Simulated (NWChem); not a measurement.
A series in which one site is exchanged, each optimised at PBE0/def2-SVP with NWChem, gas phase unless a solvent is named. This build's default masses of Se (78.918 u) and Br (79.917 u) are each other's, which moves their modes by up to 0.6 %. For some, no frequency run checked for a minimum. def2 effective core potentials on Zr; no spin-orbit coupling.

A: F[Si](F)(F)Br (SiBrF$_{3}$; site = Si)
B: [F][Zr]([F])([F])[Br] (ZrBrF3; site = Zr)
C: FC(F)(F)Br (CBrF$_{3}$; site = C)
D: [F][Ti]([F])([F])[Br] (TiBrF3; site = Ti)

Values for A:

* **orbital gap (eV), PBE0/def2-SVP**: 9.55
* **static polarisability, PBE/def2-SVPD (bohr³)**: 45.3
* **lowest singlet excitation, PBE/def2-SVPD, TDA (eV)**: 6.90

Problem. How do these values change for the other members?

Solution. 
| change from A | B | C | D |
|---|---|---|---|
| orbital gap (eV), PBE0/def2-SVP | -2.18 | -1.03 | -3.57 |
| static polarisability, PBE/def2-SVPD (bohr³) | +16.7 | -5.2 | +13.1 |
| lowest singlet excitation, PBE/def2-SVPD, TDA (eV) | -1.75 | -0.75 | -3.08 |
